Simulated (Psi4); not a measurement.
**RbLi (SMILES [Li][Rb]) at MP2/def2-TZVP (density fitting, core potential, density fitting for correlation, sweep point 3)**

What is the vertical ionisation energy of RbLi at MP2/def2-TZVP (density fitting, core potential, density fitting for correlation, sweep point 3)? 

The calculation is run with Psi4 1.11.

## Step 1: The molecule

The species is RbLi (2 atoms), meant as a singlet with charge 0. SMILES: `[Li][Rb]`. Geometry: a GFN2-xTB relaxation, a rough one for these elements and not checked as a minimum.

Bond lengths: Li1–Rb2 3.150 Å.

## Step 2: A single-point energy at MP2/def2-TZVP (density fitting, core potential, density fitting for correlation, sweep point 3)

The input, input.inp:

```
memory 1.6 GB

molecule geom {
  0 1
  Li     0.000000     0.000000     0.000000
  Rb     0.000000     0.000000     3.150370
  units angstrom
  symmetry c1
}

set reference rhf
set puream true
set scf_type df
set num_frozen_docc 0

e_tot = energy('mp2/def2-TZVP')
```

Run with:

```
$ psi4 -n 1 input.inp input.out
```

input.out, shortened:

```text
[...]
    !!!  WARNING: ECP capability is in beta. Please check occupations closely.  !!!
[...]
  Running in c1 symmetry.
[...]
  Nuclear repulsion =    4.535271948402886
[...]
  Multiplicity = 1
[...]
  Nalpha       = 6
  Nbeta        = 6
[...]
    Number of basis functions: 47
[...]
   @DF-RHF iter   1:   -31.16405137548319   -6.02970e-01   3.82296e-03 ADIIS/DIIS
[...]
   @DF-RHF iter  10:   -31.22838896236089   -8.96705e-12   3.60522e-09 DIIS
[...]
    Orbital Energies [Eh]
    ---------------------
    Doubly Occupied:
       1A     -2.442553     2A     -1.577741     3A     -0.810525
       4A     -0.809488     5A     -0.809488     6A     -0.152338
[...]
  @DF-RHF Final Energy:   -31.22838896236089
   => Energetics <=
    Nuclear Repulsion Energy =              4.5352719484028858
    One-Electron Energy =                 -58.3230535460714563
    Two-Electron Energy =                  22.5593926353076846
    Total Energy =                        -31.2283889623608850
[...]
 Multipole Moments:
 ------------------------------------------------------------------------------------
     Multipole            Electronic (a.u.)      Nuclear  (a.u.)        Total (a.u.)
 ------------------------------------------------------------------------------------
 L = 1.  Multiply by 2.5417464519 to convert [e a0] to [Debye]
 Dipole X            :         -0.0000000            0.0000000           -0.0000000
 Dipole Y            :          0.0000000            0.0000000            0.0000000
 Dipole Z            :         14.2147838          -12.4076481            1.8071357
 Magnitude           :                                                    1.8071357
[...]
```

Wall time 2.1 s (1 thread of Intel Xeon Platinum 8488C (Sapphire Rapids), shared host); peak memory 0.19 GiB.

## Step 3: The doublet cation at the same level

The input, lirb.inp:

```
memory 1.6 GB

molecule {
  1 2
  Li     0.000000     0.000000     0.000000
  Rb     0.000000     0.000000     3.150370
  symmetry c1
}

set reference uhf
set puream true
set scf_type df
set num_frozen_docc 0
set maxiter 150

result, w = energy("mp2/def2-TZVP", return_wfn=True)
```

Run with:

```
$ psi4 -n 1 lirb.inp lirb.out
```

lirb.out, shortened:

```text
[...]
    !!!  WARNING: ECP capability is in beta. Please check occupations closely.  !!!
[...]
  Running in c1 symmetry.
[...]
  Nuclear repulsion =    4.535271948402886
[...]
  Multiplicity = 2
[...]
  Nalpha       = 6
  Nbeta        = 5
[...]
    Number of basis functions: 47
[...]
   @DF-UHF iter   1:   -31.03871712159484   -4.77636e-01   3.16955e-03 DIIS/ADIIS
[...]
   @DF-UHF iter  11:   -31.09276650835380   -8.68283e-12   4.81892e-09 DIIS
[...]
   @S^2 Observed:                7.501312853E-01
[...]
    Orbital Energies [Eh]
    ---------------------
    Alpha Occupied:
       1A     -2.645671     2A     -1.750542     3A     -0.985573
       4A     -0.981326     5A     -0.981326     6A     -0.361866
    Alpha Virtual:
       7A     -0.114257     8A     -0.108602     9A     -0.108602
      10A     -0.076179    11A     -0.065845    12A     -0.065845
      13A     -0.060209    14A     -0.051849    15A     -0.051849
      16A     -0.029157    17A     -0.027876    18A     -0.027876
      19A     -0.022701    20A      0.000591    21A      0.000591
      22A      0.000940    23A      0.000940    24A      0.002619
      25A      0.019100    26A      0.019100    27A      0.079235
[...]
  @DF-UHF Final Energy:   -31.09276650835380
   => Energetics <=
    Nuclear Repulsion Energy =              4.5352719484028858
    One-Electron Energy =                 -56.2356717949408704
    Two-Electron Energy =                  20.6076333381841863
    Total Energy =                        -31.0927665083537974
  UHF NO Occupations:
  HONO-2 :    4  A 1.9999921
  HONO-1 :    5  A 1.9999598
[...]
 Multipole Moments:
 ------------------------------------------------------------------------------------
     Multipole            Electronic (a.u.)      Nuclear  (a.u.)        Total (a.u.)
 ------------------------------------------------------------------------------------
 L = 1.  Multiply by 2.5417464519 to convert [e a0] to [Debye]
 Dipole X            :          0.0000000            0.0000000            0.0000000
 Dipole Y            :         -0.0000000            0.0000000           -0.0000000
 Dipole Z            :         11.2864314          -12.4076481           -1.1212167
 Magnitude           :                                                    1.1212167
[...]
```

It took 2.2 s on 1 thread of Intel Xeon Platinum 8488C (Sapphire Rapids), shared host; peak memory 0.19 GiB.

## Step 4: Results

Level: MP2/def2-TZVP (density fitting, core potential, density fitting for correlation, sweep point 3).

| quantity | value |
| --- | --- |
| singlet RbLi: total energy | -31.34524 Eh |
| singlet RbLi: HOMO energy (Hartree–Fock orbitals) | -4.15 eV |
| singlet RbLi: LUMO energy (Hartree–Fock orbitals) | 0.06 eV |
| singlet RbLi: HOMO–LUMO gap (Hartree–Fock orbitals) | 4.20 eV |
| singlet RbLi: correlation energy | -116.8 mEh |
| doublet cation: total energy | -31.18690 Eh |
| doublet cation: HOMO energy (Hartree–Fock orbitals) (highest over α and β) | -9.85 eV |
| doublet cation: LUMO energy (Hartree–Fock orbitals) (lowest over α and β) | -3.54 eV |
| doublet cation: correlation energy | -94.1 mEh |
| doublet cation: ⟨S²⟩ of the reference determinant | 0.750 |
| vertical ionisation energy (to the doublet cation) | 4.308 eV |

What this shows: Removing an electron at fixed nuclei costs 4.31 eV (99 kcal/mol).
